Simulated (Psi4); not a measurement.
# B3LYP/6-31G(d) (spherical functions) run of CH2BrCl (bromochloromethane), part 2 of 2

Psi4 1.11.

## Step 3: The doublet cation

The input, calc.dat:

```
memory 1600 MB

molecule {
  1 2
  Cl    -1.615160     0.158590     0.518920
  C      0.000480     0.049280    -0.158560
  Br     1.312450    -0.602100     1.097990
  H      0.318120     1.039590    -0.466820
  H     -0.015900    -0.645360    -0.991530
  symmetry c1
}

set {
  basis                6-31G*
  reference            uks
  puream               true
  e_convergence        1e-09
  d_convergence        1e-08
  scf_type             pk
  dft_radial_points    99
  dft_spherical_points 590
  maxiter              100
}

energy_value, wavefunction = gradient("b3lyp", return_wfn=True)
```

The run is started by

```sh
$ psi4 -n 1 calc.dat calc.out
```

calc.out:

```text
Psi4 1.11 release

gradient() will perform analytic gradient computation.

   => Loading Basis Set <=

    Name: 6-31G*
    Role: ORBITAL
    Keyword: BASIS

         ---------------------------------------------------------
                                   SCF
                              UKS Reference
                        1 Threads,   1525 MiB Core
         ---------------------------------------------------------

  ==> Geometry <==

    Molecular point group: c1
    Full point group: C1

    Geometry (in Angstrom), charge = 1, multiplicity = 2:

       Center              X                  Y                   Z               Mass
    ------------   -----------------  -----------------  -----------------  -----------------
         CL          -1.985804036036     0.479007793293    -0.274065524205    34.968852682000
         C           -0.370164036036     0.369697793293    -0.951545524205    12.000000000000
         BR           0.941805963964    -0.281682206707     0.305004475795    78.918337600000
         H           -0.052524036036     1.360007793293    -1.259805524205     1.007825032230
         H           -0.386544036036    -0.324942206707    -1.784515524205     1.007825032230

  Running in c1 symmetry.

  Rotational constants: A =      0.99812  B =      0.07084  C =      0.06700 [cm^-1]
  Rotational constants: A =  29922.90118  B =   2123.71423  C =   2008.60004 [MHz]
  Nuclear repulsion =  219.356437009983296

  Charge       = 1
  Multiplicity = 2
  Electrons    = 59
  Nalpha       = 30
  Nbeta        = 29

  ==> Algorithm <==

  SCF Algorithm Type is PK.
  DIIS enabled.
  MOM disabled.
  Fractional occupation disabled.
  Guess Type is SAD.
  Energy threshold   = 1.00e-09
  Density threshold  = 1.00e-08
  Integral threshold = 1.00e-12

  ==> Primary Basis <==

  Basis Set: 6-31G*
    Blend: 6-31G*
    Number of shells: 30
    Number of basis functions: 68
    Number of Cartesian functions: 73
    Spherical Harmonics?: true
    Max angular momentum: 2

  ==> DFT Potential <==

   => LibXC <=

    Version 7.1.2

   => Composite Functional: B3LYP <=

    B3LYP Hyb-GGA Exchange-Correlation Functional

    Deriv               =              1
    GGA                 =           TRUE
    Meta                =          FALSE

    Exchange Hybrid     =           TRUE
    MP2 Hybrid          =          FALSE

   => Exchange Functionals <=

    0.0800   Slater exchange
    0.7200         Becke 88

   => Exact (HF) Exchange <=

    0.2000               HF

   => Correlation Functionals <=

    0.1900   Vosko, Wilk & Nusair (VWN5_RPA)
    0.8100   Lee, Yang & Parr

   => LibXC Density Thresholds  <==

    XC_HYB_GGA_XC_B3LYP:  1.00E-15

   => Molecular Quadrature <=

    Radial Scheme          =       TREUTLER
    Pruning Scheme         =           NONE
    Nuclear Scheme         =       TREUTLER

    Blocking Scheme        =         OCTREE
    BS radius alpha        =              1
    Pruning alpha          =              1
    Radial Points          =             99
    Spherical Points       =            590
    Total Points           =         272758
    Total Blocks           =           2024
    Max Points             =            256
    Max Functions          =             66
    Weights Tolerance      =       1.00E-15

  ==> Integral Setup <==

  Using in-core PK algorithm.
   Calculation information:
      Number of atoms:                   5
      Number of AO shells:              30
      Number of primitives:             93
      Number of atomic orbitals:        73
      Number of basis functions:        68

      Integral cutoff                 1.00e-12
      Number of threads:                 1

  Performing in-core PK
  Using 5506062 doubles for integral storage.
  We computed 95823 shell quartets total.
  Whereas there are 108345 unique shell quartets.

  ==> DiskJK: Disk-Based J/K Matrices <==

    J tasked:                  Yes
    K tasked:                  Yes
    wK tasked:                  No
    Memory [MiB]:              751
    Schwarz Cutoff:          1E-12

  Cached 100.0% of DFT collocation blocks in 0.384 [GiB].

  Minimum eigenvalue in the overlap matrix is 1.7901613612E-02.
  Reciprocal condition number of the overlap matrix is 4.0335571857E-03.
    Using symmetric orthogonalization.

  ==> Pre-Iterations <==

  SCF Guess: Superposition of Atomic Densities via on-the-fly atomic UHF (no occupation information).

   -------------------------
    Irrep   Nso     Nmo
   -------------------------
     A         68      68
   -------------------------
    Total      68      68
   -------------------------

  ==> Iterations <==

                        Total Energy        Delta E     RMS |[F,P]|

   @UKS iter SAD: -3071.74397061181071   -3.07174e+03   0.00000e+00
   @UKS iter   1: -3072.66864632587021   -9.24676e-01   2.11779e-02 DIIS/ADIIS
   @UKS iter   2: -3072.43733285405779    2.31313e-01   2.12483e-02 DIIS/ADIIS
   @UKS iter   3: -3072.82492256890146   -3.87590e-01   5.77195e-03 DIIS/ADIIS
   @UKS iter   4: -3072.92812633158883   -1.03204e-01   3.53913e-03 DIIS/ADIIS
   @UKS iter   5: -3072.97479966550327   -4.66733e-02   9.09666e-04 DIIS/ADIIS
   @UKS iter   6: -3072.97770086709806   -2.90120e-03   2.92763e-04 DIIS/ADIIS
   @UKS iter   7: -3072.97791220146382   -2.11334e-04   8.81829e-05 DIIS
   @UKS iter   8: -3072.97793046147126   -1.82600e-05   3.20067e-05 DIIS
   @UKS iter   9: -3072.97793394632936   -3.48486e-06   6.08869e-06 DIIS
   @UKS iter  10: -3072.97793407682411   -1.30495e-07   1.87611e-06 DIIS
   @UKS iter  11: -3072.97793409050701   -1.36829e-08   2.61433e-07 DIIS
   @UKS iter  12: -3072.97793409090036   -3.93356e-10   8.92093e-08 DIIS
   @UKS iter  13: -3072.97793409093583   -3.54703e-11   3.83569e-08 DIIS
   @UKS iter  14: -3072.97793409094629   -1.04592e-11   7.90838e-09 DIIS
  Energy and wave function converged.

  ==> Post-Iterations <==

   Electrons on quadrature grid:
      Nalpha   =   29.9999998693 ; deviation = -1.307e-07
      Nbeta    =   28.9999998572 ; deviation = -1.428e-07
      Ntotal   =   58.9999997265 ; deviation = -2.735e-07

   @Spin Contamination Metric:   1.674150234E-03
   @S^2 Expected:                7.500000000E-01
   @S^2 Observed:                7.516741502E-01
   @S   Expected:                5.000000000E-01
   @S   Observed:                5.000000000E-01

    Orbital Energies [Eh]
    ---------------------

    Alpha Occupied:

       1A   -483.124968     2A   -101.795718     3A    -62.818974
       4A    -56.638251     5A    -56.637472     6A    -56.633336
       7A    -10.544433     8A     -9.726806     9A     -9.016012
      10A     -7.489314    11A     -7.484171    12A     -7.477989
      13A     -6.842276    14A     -6.842128    15A     -6.827985
      16A     -2.940186    17A     -2.939894    18A     -2.929519
      19A     -2.928624    20A     -2.925495    21A     -1.150536
      22A     -1.074735    23A     -0.920300    24A     -0.750712
      25A     -0.704055    26A     -0.687717    27A     -0.593636
      28A     -0.570402    29A     -0.564269    30A     -0.550694

    Alpha Virtual:

      31A     -0.275704    32A     -0.205483    33A     -0.120844
      34A     -0.097787    35A      0.021701    36A      0.091258
      37A      0.091903    38A      0.097750    39A      0.171474
      40A      0.194359    41A      0.195877    42A      0.238237
      43A      0.245292    44A      0.250629    45A      0.314114
      46A      0.317921    47A      0.394412    48A      0.406082
      49A      0.493762    50A      0.536236    51A      0.576610
      52A      0.605188    53A      0.629250    54A      0.680969
      55A      0.686354    56A      0.802980    57A      0.809966
      58A      1.045208    59A      1.431835    60A      1.470259
      61A      1.799766    62A      1.898937    63A      1.945858
      64A      4.406268    65A      4.408525    66A      4.471844
      67A      4.480507    68A      4.653717

    Beta Occupied:

       1A   -483.123265     2A   -101.793666     3A    -62.817994
       4A    -56.636727     5A    -56.634491     6A    -56.632629
       7A    -10.543989     8A     -9.724898     9A     -9.013337
      10A     -7.488139    11A     -7.477763    12A     -7.476862
      13A     -6.840986    14A     -6.834979    15A     -6.826772
      16A     -2.936582    17A     -2.935824    18A     -2.928755
      19A     -2.924615    20A     -2.923176    21A     -1.139751
      22A     -1.054714    23A     -0.905884    24A     -0.732862
      25A     -0.698249    26A     -0.682046    27A     -0.562528
      28A     -0.543813    29A     -0.539411

    Beta Virtual:

      30A     -0.485881    31A     -0.269901    32A     -0.201539
      33A     -0.117576    34A     -0.091394    35A      0.028957
      36A      0.094479    37A      0.101485    38A      0.108217
      39A      0.175302    40A      0.199885    41A      0.212409
      42A      0.250918    43A      0.252004    44A      0.258597
      45A      0.333652    46A      0.340906    47A      0.400451
      48A      0.423262    49A      0.497381    50A      0.546807
      51A      0.589711    52A      0.618560    53A      0.643074
      54A      0.686594    55A      0.694925    56A      0.808290
      57A      0.823598    58A      1.048866    59A      1.436435
      60A      1.470453    61A      1.801676    62A      1.902251
      63A      1.952657    64A      4.415572    65A      4.418158
      66A      4.481269    67A      4.482361    68A      4.657905

    Final Occupation by Irrep:
              A
    DOCC [    29 ]
    SOCC [     1 ]
    NA   [    30 ]
    NB   [    29 ]

  @UKS Final Energy: -3072.97793409094629

   => Energetics <=

    Nuclear Repulsion Energy =            219.3564370099832956
    One-Electron Energy =               -4690.1004546890599158
    Two-Electron Energy =                1498.6684436946452479
    DFT Exchange-Correlation Energy =    -100.9023601065144078
    Empirical Dispersion Energy =           0.0000000000000000
    VV10 Nonlocal Energy =                  0.0000000000000000
    Total Energy =                      -3072.9779340909462917

  UHF NO Occupations:
  HONO-2 :   28  A 1.9997563
  HONO-1 :   29  A 1.9997415
  HONO-0 :   30  A 1.0000000
  LUNO+0 :   31  A 0.0002585
  LUNO+1 :   32  A 0.0002437
  LUNO+2 :   33  A 0.0001058
  LUNO+3 :   34  A 0.0000968

Computation Completed

Properties will be evaluated at   0.000000,   0.000000,   0.000000 [a0]

Properties computed using the SCF density matrix

 Multipole Moments:

 ------------------------------------------------------------------------------------
     Multipole            Electronic (a.u.)      Nuclear  (a.u.)        Total (a.u.)
 ------------------------------------------------------------------------------------

 L = 1.  Multiply by 2.5417464519 to convert [e a0] to [Debye]
 Dipole X            :          6.4267548           -6.5299716           -0.1032168
 Dipole Y            :         -2.6117933            2.9054683            0.2936749
 Dipole Z            :          4.2958737           -5.1732225           -0.8773488
 Magnitude           :                                                    0.9309348

 ------------------------------------------------------------------------------------

	total time  =         11 seconds =       0.18 minutes

         ------------------------------------------------------------
                                   SCF GRAD
         ------------------------------------------------------------

  ==> Geometry <==

    Molecular point group: c1
    Full point group: C1

    Geometry (in Angstrom), charge = 1, multiplicity = 2:

       Center              X                  Y                   Z               Mass
    ------------   -----------------  -----------------  -----------------  -----------------
         CL          -1.985804036036     0.479007793293    -0.274065524205    34.968852682000
         C           -0.370164036036     0.369697793293    -0.951545524205    12.000000000000
         BR           0.941805963964    -0.281682206707     0.305004475795    78.918337600000
         H           -0.052524036036     1.360007793293    -1.259805524205     1.007825032230
         H           -0.386544036036    -0.324942206707    -1.784515524205     1.007825032230

  Nuclear repulsion =  219.356437009983296

  ==> Basis Set <==

  Basis Set: 6-31G*
    Blend: 6-31G*
    Number of shells: 30
    Number of basis functions: 68
    Number of Cartesian functions: 73
    Spherical Harmonics?: true
    Max angular momentum: 2

  ==> DirectJKGrad: Integral-Direct SCF Gradients <==

    Gradient:                    1
    J tasked:                  Yes
    K tasked:                  Yes
    wK tasked:                  No
    Integrals threads:           1
    Schwarz Cutoff:          1E-12

  ==> DFT Potential <==

   => LibXC <=

    Version 7.1.2

   => Composite Functional: B3LYP <=

    B3LYP Hyb-GGA Exchange-Correlation Functional

    Deriv               =              1
    GGA                 =           TRUE
    Meta                =          FALSE

    Exchange Hybrid     =           TRUE
    MP2 Hybrid          =          FALSE

   => Exchange Functionals <=

    0.0800   Slater exchange
    0.7200         Becke 88

   => Exact (HF) Exchange <=

    0.2000               HF

   => Correlation Functionals <=

    0.1900   Vosko, Wilk & Nusair (VWN5_RPA)
    0.8100   Lee, Yang & Parr

   => LibXC Density Thresholds  <==

    XC_HYB_GGA_XC_B3LYP:  1.00E-15

   => Molecular Quadrature <=

    Radial Scheme          =       TREUTLER
    Pruning Scheme         =           NONE
    Nuclear Scheme         =       TREUTLER

    Blocking Scheme        =         OCTREE
    BS radius alpha        =              1
    Pruning alpha          =              1
    Radial Points          =             99
    Spherical Points       =            590
    Total Points           =         272758
    Total Blocks           =           2024
    Max Points             =            256
    Max Functions          =             66
    Weights Tolerance      =       1.00E-15

  -Total Gradient:
     Atom            X                  Y                   Z
    ------   -----------------  -----------------  -----------------
       1        0.000345236407    -0.001971643772     0.006111957831
       2        0.017752185933     0.004314329053    -0.025156229735
       3       -0.008737344373     0.001303454591     0.001376534556
       4       -0.006156941257    -0.009292868114     0.006505480932
       5       -0.003195331059     0.005646566658     0.011157806242

	total time  =          4 seconds =       0.07 minutes

    Psi4 run time: 0:00:14.92
```

Wall time 16 s (1 thread of Intel Xeon Platinum 8488C (Sapphire Rapids), shared host); peak memory 0.67 GiB.

## Step 4: Summary of results

This closing draws on all 2 parts.

Level: B3LYP/6-31G* (spherical functions).

```
                                          quantity           value
                     singlet CH2BrCl: total energy  -3073.36881 Eh
                    singlet CH2BrCl: dipole moment          1.73 D
                      singlet CH2BrCl: HOMO energy        -7.98 eV
                      singlet CH2BrCl: LUMO energy        -0.80 eV
                    singlet CH2BrCl: HOMO–LUMO gap         7.19 eV
         singlet CH2BrCl: largest force on an atom      0.703 eV/Å
                      doublet cation: total energy  -3072.97793 Eh
doublet cation: HOMO energy (highest over α and β)       -14.68 eV
 doublet cation: LUMO energy (lowest over α and β)       -13.22 eV
                              doublet cation: ⟨S²⟩           0.752
          doublet cation: largest force on an atom      1.599 eV/Å
vertical ionisation energy (to the doublet cation)       10.636 eV
```

In words: The vertical ionisation energy comes to 10.64 eV (245 kcal/mol). The largest force (singlet CH2BrCl) is 0.70 eV/Å: the shape isn't a stationary point for this species at this level. The negative HOMO energy of the first species, 7.98 eV, lies 2.65 eV below that difference.
